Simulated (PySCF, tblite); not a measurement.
# C4H7BGe: geometry, infrared bands and NMR shifts

Wanted: the infrared bands and NMR shifts of C4H7BGe (`C#[C][GeH2][BH]C=C`), by calculation.

The runs use tblite 0.8.0 and PySCF 2.14.0, with density-fitted response routines of our own; the level of theory stands in each step. All values are computed, except where a source is named. Atoms count from 0, in the outputs and in this text.

## Step 1: The molecule as given

13 atoms, charge 0, multiplicity 1; geometry from: force field or distance geometry start.

Bonds of the start (Å): C0–C1 1.22, C1–Ge2 1.90, Ge2–B3 2.05, B3–C4 1.59, C4–C5 1.31, C0–H6 1.05, Ge2–H7 1.53, Ge2–H8 1.54, B3–H9 1.20, C4–H10 1.08, C5–H11 1.09, C5–H12 1.09.

## Step 2: Geometry optimisation with GFN2-xTB

The job: settings as JSON, then the geometry in Å.

```
{"job": {"kind": "relax", "xc": "GFN2-xTB", "basis": "xTB"}, "charge": 0, "multiplicity": 1}
C      2.173100    -0.417300     1.558300
C      1.681100    -0.476500     0.442200
Ge     0.913900    -0.605600    -1.288900
B     -0.779600     0.549000    -1.364600
C     -1.227600     1.147400     0.035100
C     -1.518200     0.282800     0.976800
H      2.571000    -0.353700     2.532200
H      1.969700    -0.165300    -2.300500
H      0.429500    -2.059300    -1.470100
H     -1.657400     0.120400    -2.053800
H     -1.286500     2.220500     0.150200
H     -1.838000     0.546300     1.982300
H     -1.435300    -0.788200     0.783100
```

The run is started by

```console
OMP_NUM_THREADS=1 python probes_run.py task.json out
```

The driver reads the jobs from task.json and runs them one after another.

The log of the run:

```text
step      E/eV     max force
  0    -411.51407    1.886
  1    -411.52333    4.882
  2    -411.64398    1.545
  3    -411.69362    0.984
  4    -411.73877    0.647
  5    -411.78037    0.380
  6    -411.79395    0.380
  7    -411.81505    0.392
  8    -411.82765    0.379
  9    -411.84579    0.409
 10    -411.86152    0.371
 11    -411.87691    0.352
 12    -411.88888    0.294
 13    -411.89982    0.397
 14    -411.91320    0.416
 15    -411.93257    0.393
 16    -411.95158    0.415
 17    -411.96397    0.309
 18    -411.97472    0.339
 19    -411.98544    0.284
 20    -411.99245    0.270
 21    -411.99703    0.213
 22    -412.00045    0.143
 23    -412.00404    0.146
 24    -412.00698    0.149
 25    -412.00966    0.126
 26    -412.01159    0.109
 27    -412.01341    0.138
 28    -412.01541    0.128
 29    -412.01738    0.126
 30    -412.01907    0.129
 31    -412.02065    0.119
 32    -412.02250    0.132
 33    -412.02494    0.134
 34    -412.02756    0.138
 35    -412.02948    0.116
 36    -412.03089    0.126
 37    -412.03250    0.134
 38    -412.03467    0.144
 39    -412.03723    0.156
 40    -412.03970    0.164
 41    -412.04193    0.165
 42    -412.04431    0.158
 43    -412.04730    0.190
 44    -412.05021    0.150
 45    -412.05146    0.280
 46    -412.05395    0.186
 47    -412.05590    0.097
 48    -412.05893    0.127
 49    -412.06069    0.135
 50    -412.06225    0.107
 51    -412.06347    0.124
 52    -412.06521    0.193
 53    -412.06792    0.235
 54    -412.07053    0.171
 55    -412.07217    0.133
 56    -412.07339    0.091
 57    -412.07435    0.112
 58    -412.07654    0.134
 59    -412.07948    0.186
 60    -412.08287    0.156
 61    -412.08486    0.109
 62    -412.08566    0.121
 63    -412.08610    0.082
 64    -412.08658    0.064
 65    -412.08721    0.052
 66    -412.08793    0.069
 67    -412.08823    0.060
 68    -412.08843    0.042
 69    -412.08854    0.033
 70    -412.08863    0.035
 71    -412.08874    0.034
 72    -412.08889    0.048
 73    -412.08907    0.058
 74    -412.08923    0.042
 75    -412.08935    0.028
 76    -412.08942    0.031
 77    -412.08949    0.038
 78    -412.08956    0.032
 79    -412.08963    0.018
 80    -412.08969    0.026
 81    -412.08975    0.023
 82    -412.08980    0.027
 83    -412.08982    0.018
 84    -412.08984    0.008
```

Hardware: 1 thread of Arm Neoverse N1, shared host.

Relaxation path: (not every step is listed)

```csv
step,energy from step 0 (eV),largest force (eV/Å)
0,0.0000,1.8864
1,-0.0093,4.8817
2,-0.1299,1.5449
3,-0.1796,0.9838
4,-0.2247,0.6468
5,-0.2663,0.3796
6,-0.2799,0.3796
7,-0.3010,0.3919
8,-0.3136,0.3787
15,-0.4185,0.3928
22,-0.4864,0.1433
29,-0.5033,0.1259
36,-0.5168,0.1257
43,-0.5332,0.1895
50,-0.5482,0.1072
57,-0.5603,0.1124
64,-0.5725,0.0638
71,-0.5747,0.0344
78,-0.5755,0.0318
79,-0.5756,0.0181
80,-0.5756,0.0263
81,-0.5757,0.0229
82,-0.5757,0.0271
83,-0.5757,0.0183
84,-0.5758,0.0079
```

Close pairs (by a distance rule), those that changed most:

```csv
bond,before (Å),after (Å),change (Å)
B3–C4,1.587,1.537,-0.050
Ge2–B3,2.051,2.016,-0.035
Ge2–H8,1.543,1.511,-0.032
C4–C5,1.311,1.336,+0.025
B3–H9,1.196,1.172,-0.023
Ge2–H7,1.527,1.507,-0.020
C0–C1,1.221,1.203,-0.018
C5–H12,1.092,1.080,-0.011
```

The end geometry stands in the next job.

## Step 3: Harmonic vibrations with GFN2-xTB

The job: settings as JSON, then the geometry in Å.

```
{"job": {"kind": "ir", "xc": "GFN2-xTB", "basis": "xTB"}, "charge": 0, "multiplicity": 1}
C      2.348849    -0.645916     1.514466
C      1.768549    -0.656594     0.460771
Ge     0.823462    -0.630601    -1.196656
B     -0.784062     0.580317    -1.313470
C     -1.617462     0.986813    -0.087930
C     -1.485962     0.422645     1.115935
H      2.864623    -0.644508     2.432815
H      1.915978    -0.367499    -2.201472
H      0.524875    -2.092929    -1.431782
H     -1.120699     0.960030    -2.369989
H     -2.392326     1.740884    -0.196548
H     -2.113733     0.681118     1.956079
H     -0.736480    -0.333273     1.300050
```

The log of the run:

```text
mode    cm-1     km/mol
  1      10.4      0.12
  2      63.5      1.09
  3      89.9      0.63
  4     161.7      0.14
  5     204.0      0.18
  6     255.9     10.00
  7     312.8     44.36
  8     388.6      5.69
  9     427.3      5.45
 10     503.9     42.21
 11     583.2      6.03
 12     618.2     19.58
 13     660.8     21.17
 14     675.5     12.56
 15     713.3     85.98
 16     720.2    218.78
 17     867.5    184.72
 18     928.6     23.01
 19     939.3     14.98
 20     986.0     22.11
 21    1024.6     15.34
 22    1143.5     67.71
 23    1300.1      0.60
 24    1406.0     14.11
 25    1628.5     42.01
 26    1921.0    417.64
 27    1970.9    543.05
 28    2184.3      6.96
 29    2628.9    139.72
 30    3009.0     61.42
 31    3063.6     17.29
 32    3090.3     48.06
 33    3340.8      1.66
```

Hardware: 1 thread of Arm Neoverse N1, shared host.

Which atoms move in the most intense modes:

```csv
cm⁻¹,km/mol,atoms
713,86.0,"H7 38 %, H6 15 %, B3 14 %, H9 13 %"
720,218.8,"H8 37 %, H7 32 %"
868,184.7,"H7 49 %, H8 48 %"
1144,67.7,"B3 41 %, H9 19 %, C4 18 %, H10 13 %"
1921,417.6,"H8 78 %, H7 21 %"
1971,543.0,"H7 78 %, H8 21 %"
2629,139.7,H9 92 %
3009,61.4,H10 91 %
```

## Step 4: Shielding tensors: PBE0/pcSseg-1

Same as in step 3 but for these lines:

```diff
@@ -1,2 +1,2 @@
-{"job": {"kind": "ir", "xc": "GFN2-xTB", "basis": "xTB"}, "charge": 0, "multiplicity": 1}
+{"job": {"kind": "nmr", "xc": "PBE0", "basis": "pcSseg-1"}, "charge": 0, "multiplicity": 1}
 C      2.348849    -0.645916     1.514466
```

With the program's defaults for keys left out, this is: GIAO PBE0/pcSseg-1 NMR shielding, non-relativistic, gas phase.

The log of the run:

```text
coarse grid: 50624 points
cycle   1  E = -2257.5500408258  dE = -1.228e-01  |g| = 9.304e-01  |ddm| = 3.481e+00
cycle   2  E = -2257.5272155474  dE =  2.283e-02  |g| = 9.440e-01  |ddm| = 1.188e+00
cycle   3  E = -2257.6305570577  dE = -1.033e-01  |g| = 1.039e-01  |ddm| = 6.979e-01
cycle   4  E = -2257.6314618652  dE = -9.048e-04  |g| = 6.953e-02  |ddm| = 1.093e-01
cycle   5  E = -2257.6326425409  dE = -1.181e-03  |g| = 1.334e-02  |ddm| = 5.446e-02
cycle   6  E = -2257.6326833624  dE = -4.082e-05  |g| = 5.631e-03  |ddm| = 1.357e-02
cycle   7  E = -2257.6326909477  dE = -7.585e-06  |g| = 1.341e-03  |ddm| = 4.917e-03
final grid: 106688 points
cycle   8  E = -2257.6327101123  dE =  8.891e-07  |g| = 2.238e-03  |ddm| = 3.670e-03
cycle   9  E = -2257.6327066386  dE =  3.474e-06  |g| = 4.195e-03  |ddm| = 5.145e-03
cycle  10  E = -2257.6327115630  dE = -4.924e-06  |g| = 3.517e-04  |ddm| = 3.231e-03
cycle  11  E = -2257.6327115954  dE = -3.238e-08  |g| = 1.040e-04  |ddm| = 3.389e-04
cycle  12  E = -2257.6327115981  dE = -2.711e-09  |g| = 1.118e-05  |ddm| = 7.234e-05
cycle  13  E = -2257.6327115981  dE = -3.320e-11  |g| = 1.978e-06  |ddm| = 9.520e-06
converged SCF energy = -2257.6327115981

GIAO shielding tensors (ppm)
atom      isotropic    diamagn.    paramagn.     s11        s22        s33       span
  0 C       83.596     260.137    -176.540     -1.669     -0.451    252.909    254.578
  1 C       97.118     269.356    -172.238     -6.567      5.738    292.183    298.750
  2 Ge    1638.825    2754.337   -1115.513   1532.554   1650.331   1733.588    201.033
  3 B       10.241     190.874    -180.633    -76.666    -19.845    127.235    203.901
  4 C       34.021     256.582    -222.562    -90.578     11.270    181.370    271.947
  5 C       20.000     257.334    -237.333    -96.284     -1.814    158.100    254.384
  6 H       29.963      33.591      -3.628     24.476     24.940     40.472     15.996
  7 H       27.506      27.290       0.216     20.162     23.407     38.949     18.787
  8 H       27.481      27.726      -0.245     20.610     23.279     38.555     17.946
  9 H       23.018      28.994      -5.975     14.976     26.014     28.066     13.090
 10 H       23.749      29.350      -5.601     21.157     23.607     26.482      5.324
 11 H       24.214      29.616      -5.402     21.454     24.646     26.541      5.087
 12 H       23.874      34.000     -10.126     19.722     24.095     27.805      8.083
```

It took 48 s on 1 thread of Arm Neoverse N1, shared host; peak memory 0.81 GiB.

The references, computed at this level on geometries of the same kind, shield at (ppm): ¹H TMS 31.72, ¹³C TMS 186.9, ¹¹B BF3·OEt2 100.1, ⁷³Ge GeMe4 1331. Their shielding less the atom's gives the shift. The references are single molecules in the gas phase. Atoms listed in one row are averaged.

```csv
atoms,environment,σ (ppm),δ (ppm)
C5,terminal =CH2 carbon,20.0,166.9
C4,alkene CH,34.0,152.9
C0,terminal alkyne carbon,83.6,103.3
C1,alkyne carbon,97.1,89.8
H9,"hydrogen on a boron bonded to C, Ge",23.02,8.70
H10,hydrogen on an alkene CH,23.75,7.97
H12,hydrogen on a terminal =CH2 carbon,23.87,7.84
H11,hydrogen on a terminal =CH2 carbon,24.21,7.50
"H7, H8","hydrogen on a germanium bonded to C, B",27.49,4.22
H6,hydrogen on a terminal alkyne carbon,29.96,1.75
Ge2,"germanium bonded to C, B, 2 H",1639,-308
B3,"boron bonded to C, Ge, H",10.2,89.8
```

The run also stored atomic charges by several schemes (e):

```csv
atoms,Mulliken,IAO,Hirshfeld,ESP fit
C0,-0.31,-0.22,-0.11,-0.42
C1,-0.16,-0.29,-0.16,-0.06
Ge2,0.27,0.50,0.27,0.15
B3,0.21,-0.09,0.09,0.32
C4,-0.42,-0.26,-0.12,-0.31
C5,-0.10,-0.19,-0.03,-0.19
```

Mayer bond orders: C0–C1 2.69, C1–Ge2 0.77, Ge2–B3 0.97, B3–C4 1.06, C4–C5 1.88.

The fields below are evaluated on a grid from the run's orbitals.

Frontier orbitals at PBE0/pcSseg-1, with the share of their density that lies nearest to each atom:

```csv
orbital,energy (eV),lies on
HOMO,-7.71,"C0, C1 about 30 % each; B3 12 %; Ge2 7 %"
LUMO,-2.65,B3 44 %; C5 21 %; H9 9 %
```

ELF in a plane through or near 8 of the atoms.

Ten even steps from ' ' (0.00) to '@' (1.00):
```
                                                        
                                                        
                                                        
                ..::..                                  
              ::%%@@##::              ..++%%%%--        
              ::%%@@%%==..        ..::==@@@@@@%%..      
                --****==--::    ..++++##@@@@@@@@::      
          ::--....++##**++--..  --####::==%%%%==        
        --@@@@%%**##@@##--..    ++##%%--::++++::        
        ++@@@@@@####--++..    ::**++::**%%##++--        
        ::%%@@%%**##@@%%====----##%%++****++==::        
                --**::::**%%==....==**++==::..          
              ..++##..==##%%::----..::..                
            ..%%@@@@@@##****--..::##%%==                
            --@@@@@@@@##::..::##@@@@@@@@++              
            ..%%@@@@@@==    ..##@@@@@@@@**              
                --==::        ++@@@@@@##..              
                                ..::..                  
                                                        
                                                        
```
The map spans 11.7 Å across and 10.2 Å up, centred on the molecule. Atoms in the plane (x, y in Å): C0 (2.6, 1.1), C1 (1.9, 0.1), B3 (-1.2, -1.1), C4 (-1.9, 0.3), H6 (3.3, 1.9), H7 (1.5, -2.5), H9 (-1.8, -2.1), H10 (-2.9, 0.3).

log10 of the density (e/Å³) in the same plane.

Values, 10 rows by 14 columns:
```
-4.0 -4.0 -4.0 -4.0 -4.0 -4.0 -4.0 -4.0 -4.0 -4.0 -4.0 -4.0 -4.0 -4.0
-4.0 -4.0 -4.0 -4.0 -3.4 -3.2 -3.7 -4.0 -4.0 -4.0 -3.8 -3.9 -4.0 -4.0
-4.0 -4.0 -4.0 -2.8 -1.5 -1.3 -2.0 -2.7 -2.8 -2.2 -1.6 -1.7 -2.9 -4.0
-4.0 -4.0 -3.3 -2.2 -1.0 -0.3 -0.8 -1.6 -1.7 -0.8  0.0 -0.3 -2.0 -3.7
-4.0 -3.7 -2.1 -0.7 -0.2  0.1 -0.7 -1.4 -0.8  0.2  1.2 -0.7 -2.1 -3.6
-4.0 -3.7 -2.1 -0.8 -0.1  0.2 -0.6 -0.8 -0.3  0.2 -0.5 -1.5 -2.6 -4.0
-4.0 -4.0 -3.1 -2.0 -0.7  0.3 -0.1 -0.1  0.5 -0.7 -1.6 -2.4 -3.7 -4.0
-4.0 -4.0 -3.5 -2.2 -0.8 -0.4 -1.1 -0.9 -0.2 -0.3 -1.8 -3.1 -4.0 -4.0
-4.0 -4.0 -4.0 -3.1 -2.3 -2.1 -2.4 -2.1 -1.4 -1.5 -2.4 -3.6 -4.0 -4.0
-4.0 -4.0 -4.0 -4.0 -3.8 -3.7 -3.8 -3.4 -3.0 -3.1 -3.7 -4.0 -4.0 -4.0
```
The map spans 11.7 Å across and 10.2 Å up, centred on the molecule. Atoms in the plane (x, y in Å): C0 (2.6, 1.1), C1 (1.9, 0.1), B3 (-1.2, -1.1), C4 (-1.9, 0.3), H6 (3.3, 1.9), H7 (1.5, -2.5), H9 (-1.8, -2.1), H10 (-2.9, 0.3).

On the surface of density 0.002 e/bohr³ the electrostatic potential runs from -0.99 V near C1 to 1.34 V near H6.

## Step 5: Summary of results

| quantity | value |
| --- | --- |
| strongest single infrared mode (GFN2-xTB) | 1971 cm⁻¹, 543 km/mol |
| zero-point energy (GFN2-xTB) | 54.1 kcal/mol |
| ¹³C shifts against TMS (PBE0/pcSseg-1) | 166.9, 152.9, 103.3, 89.8 ppm |
| ¹H shifts against TMS (PBE0/pcSseg-1, means over atoms taken as alike) | 8.70, 7.97, 7.84, 7.50, 4.22, 1.75 ppm |
| ⁷³Ge shifts against GeMe4 (PBE0/pcSseg-1) | -308 ppm |
| ¹¹B shifts against BF3·OEt2 (PBE0/pcSseg-1) | 89.8 ppm |
| surface potential, least and greatest | -0.99 V and 1.34 V |

In words: The optimisation took 84 steps and gained 0.576 eV; among the close pairs (by a distance rule), B3–C4 changed most, from 1.587 to 1.537 Å. No mode is imaginary among the 33: a minimum at this level. The strongest single mode, at 1971 cm⁻¹, moves mainly H7. GFN2-xTB is a fitted tight-binding method: band positions and strengths are rough. Its intensities can rank the bands wrongly. At PBE0/pcSseg-1: Shielding is most anisotropic at C1 (span 299 ppm, paramagnetic term -172 ppm). By nearest atom (PBE0/pcSseg-1), the HOMO sits on C0, C1 about 30 % each; B3 12 % and the LUMO on B3 44 %; C5 21 %. Spin-orbit coupling is left out, which matters for shieldings and couplings at and beside the heavy atoms.
